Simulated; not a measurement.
**LiW6S: a trial structure relaxed**

Where does this trial cell of LiW6S go when cell and atoms are let free?

Computed with an electronic-structure code (DFT PBE, scalar-relativistic, plane waves, PAW, unless a step's input says otherwise).

1 further run of the same task is left out (set aside as unsound or not needed).

### 1 The structure to begin with

The structure is cubic, space group Pm-3m (No. 221). The conventional cell has a = 4.365 Å, b = 4.365 Å, c = 4.365 Å, α = 90.00°, β = 90.00°, γ = 90.00°. Li (site symmetry m-3m) has 6 W at 2.18 Å as nearest neighbours. W (site symmetry 4/mmm) has 2 Li at 2.18 Å and 4 W at 2.18 Å as nearest neighbours. W (site symmetry 4/mmm) has 4 W at 2.18 Å and 2 S at 2.18 Å as nearest neighbours. S (site symmetry m-3m) is surrounded by 6 W at 2.18 Å.

Structure file:

```cif
data_structure
_symmetry_space_group_name_H-M 'Pm-3m'
_symmetry_Int_Tables_number 221
_cell_length_a 4.3650
_cell_length_b 4.3650
_cell_length_c 4.3650
_cell_angle_alpha 90.000
_cell_angle_beta 90.000
_cell_angle_gamma 90.000
_cell_volume 83.16
loop_
_atom_site_label
_atom_site_type_symbol
_atom_site_symmetry_multiplicity
_atom_site_Wyckoff_symbol
_atom_site_fract_x
_atom_site_fract_y
_atom_site_fract_z
_atom_site_occupancy
Li1 Li 1 b 0.50000 0.50000 0.50000 1
W1 W 3 c 0.00000 0.50000 0.50000 1
W2 W 3 d 0.50000 0.00000 0.00000 1
S1 S 1 a 0.00000 0.00000 0.00000 1
```

A structure generator made this guess: random cell by space group and Wyckoff sites (Pm-3m, No. 221). The dimensions are guesses.

### 2 Probe: one point on a coarse mesh

input.yaml reads:

```yaml
crystal:
  lattice:
    - [4.36495208, 0.0, 0.0]
    - [0.0, 4.36495208, 0.0]
    - [0.0, 0.0, 4.36495208]
  atoms:
    - { symbol: Li, position: [0.5, 0.5, 0.5] }
    - { symbol: W, position: [0.0, 0.5, 0.5] }
    - { symbol: W, position: [0.5, 0.0, 0.5] }
    - { symbol: W, position: [0.5, 0.5, 0.0] }
    - { symbol: W, position: [0.5, 0.0, 0.0] }
    - { symbol: W, position: [0.0, 0.5, 0.0] }
    - { symbol: W, position: [0.0, 0.0, 0.5] }
    - { symbol: S, position: [0.0, 0.0, 0.0] }
basis:
  ecutwfc: 420
kpoints:
  mp_grid: { grid: [4, 4, 4] }
hamiltonian:
  xc: pbe
scf:
  occupations: { method: gaussian, width: 0.1 }
  lower_state_search: "off"
output:
  forces: true
  stress: true
  eigenvalues: true
```

Command:

```
$ dft run input.yaml --threads 1 --pin off --max-ram 2048MiB --backend cpu --events-out ev --progress --plain --runs-dir out
```

The program printed (excerpt; [...] marks lines left out):

```text
[...]
SCF converged after 8 iterations
Free energy (F): -63376.931580 eV
[...]
E sigma→0 (E₀):  -63376.912683 eV
Entropy (-TS):   -0.037795 eV (-4.724 meV/atom)
Fermi energy:    29.850507 eV
[...]
--- Forces (eV/Å), atoms counted from 1 ---
  atom   1  Li     0.00000000     0.00000000     0.00000000
  atom   2  W      0.00000000     0.00000000     0.00000000
  atom   3  W      0.00000000    -0.00000000     0.00000000
  atom   4  W      0.00000000    -0.00000000    -0.00000000
  atom   5  W     -0.00000000    -0.00000000    -0.00000000
  atom   6  W      0.00000000     0.00000000     0.00000000
  atom   7  W      0.00000000     0.00000000    -0.00000000
  atom   8  S     -0.00000000     0.00000000     0.00000000
[...]
--- Stress (GPa, compression-positive) ---
      242.237355      -0.000000       0.000000
       -0.000000     242.237355       0.000000
        0.000000       0.000000     242.237355
  P = ⅓ Tr σ = 242.2374 GPa (2422.374 kbar)
--- Band table (eV; the first three rows and the last of 10) ---
[...]
```

It took 2.8 s on 1 thread of Arm Neoverse V2, shared host; peak memory 0.35 GiB.

Read-out: pressure 242.2 GPa, largest force 0.00 eV/Å, gap on this mesh none (metal). A guess like this is first relaxed loosely on the coarse mesh.

[end of part 1 of 3]
